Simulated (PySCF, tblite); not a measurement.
# C6H9BClF: geometry, infrared bands and NMR shifts

What infrared bands and NMR shifts should C6H9BClF (`FCCB[C@@H]1C/C1=C/Cl`) show?

Programs: tblite 0.8.0 and PySCF 2.14.0, with density-fitted response routines of our own. Each step states its level of theory. These are calculated values for one molecule in the gas phase, unless marked as measured. Atoms are numbered from 0 throughout.

## 1. Starting geometry

18 atoms, charge 0, multiplicity 1; geometry from: force field or distance geometry start.

Bonds of the start (Å): F0–C1 1.37, C1–C2 1.53, C2–B3 1.58, B3–C4 1.59, C4–C5 1.42, C5–C6 1.53, C6–C7 1.33, C7–Cl8 1.75, C6–C4 1.54, C1–H9 1.13, C1–H10 1.11, C2–H11 1.11, C2–H12 1.12, B3–H13 1.19, C4–H14 1.11, C5–H15 1.11, C5–H16 1.12, C7–H17 1.07.

## 2. Relaxing the molecule with GFN2-xTB

Job settings and geometry (Å):

```
{"job": {"kind": "relax", "xc": "GFN2-xTB", "basis": "xTB"}, "charge": 0, "multiplicity": 1}
F     -2.771500     2.166300    -0.301500
C     -1.908800     1.367000     0.392100
C     -1.727900     0.030500    -0.325200
B     -0.724300    -0.913300     0.439700
C      0.651600    -1.364400    -0.217400
C      1.780000    -1.448300     0.644900
C      1.671900    -0.216800    -0.261900
C      2.128800     0.948400    -0.712500
Cl     1.236300     1.806800    -1.952500
H     -2.317100     1.193800     1.426100
H     -0.929000     1.882900     0.481500
H     -1.360800     0.218800    -1.353400
H     -2.725500    -0.474600    -0.394400
H     -0.978700    -1.276400     1.543000
H      0.664500    -1.968700    -1.146900
H      2.600800    -2.120900     0.332600
H      1.655600    -1.175500     1.721700
H      3.045300     1.350800    -0.327400
```

The run is started by

```
OMP_NUM_THREADS=1 python probes_run.py task.json out
```

The driver reads the jobs from task.json and runs them one after another.

**Question.** This job is followed by: GFN2-xTB harmonic vibrations, gas phase; GIAO PBE0/pcSseg-1 NMR shielding, non-relativistic, gas phase. Predict these results of the whole session: strongest single infrared mode (GFN2-xTB); zero-point energy (GFN2-xTB); 13C shifts against TMS (PBE0/pcSseg-1); 1H shifts against TMS (PBE0/pcSseg-1); 19F shifts against CFCl3 (PBE0/pcSseg-1); 11B shifts against BF3·OEt2 (PBE0/pcSseg-1); 35Cl shifts against HCl (PBE0/pcSseg-1); surface potential, least and greatest.

**Answer**, as computed:

```
                                   quantity                                                     value
  strongest single infrared mode (GFN2-xTB)                                     1014 cm⁻¹, 141 km/mol
               zero-point energy (GFN2-xTB)                                             84.2 kcal/mol
     13C shifts against TMS (PBE0/pcSseg-1)                  136.9, 121.2, 86.3, 37.5, 26.1, 20.2 ppm
      1H shifts against TMS (PBE0/pcSseg-1)  6.64, 6.57, 5.05, 5.04, 2.37, 2.14, 2.08, 1.97, 1.92 ppm
   19F shifts against CFCl3 (PBE0/pcSseg-1)                                                -232.1 ppm
11B shifts against BF3·OEt2 (PBE0/pcSseg-1)                                                  82.8 ppm
    35Cl shifts against HCl (PBE0/pcSseg-1)                                                   215 ppm
      surface potential, least and greatest                                        -1.22 V and 1.21 V
```

What this shows: Relaxing lowered the energy by 0.720 eV in 183 steps; the close pair that moved most is C4–C5, from 1.423 to 1.536 Å. No mode is imaginary among the 48: a minimum at this level. The strongest single mode, at 1014 cm⁻¹, is spread over several atoms, C1, C6, F0, C4 among them. GFN2-xTB is a fitted tight-binding method: band positions and strengths are rough. Its intensities can rank the bands wrongly. At PBE0/pcSseg-1: The largest span, 471 ppm, is at Cl8, where the paramagnetic term is -414 ppm. By nearest atom (PBE0/pcSseg-1), the HOMO sits on Cl8 32 %; C6, C7 about 27 % each and the LUMO on B3 48 %; H13 13 %.

Wall-clock with 18 atoms in the input: PBE0/pcSseg-1 NMR shielding in PySCF, 26 s, on one thread of AMD EPYC 9R45. The hosts were shared with other jobs.
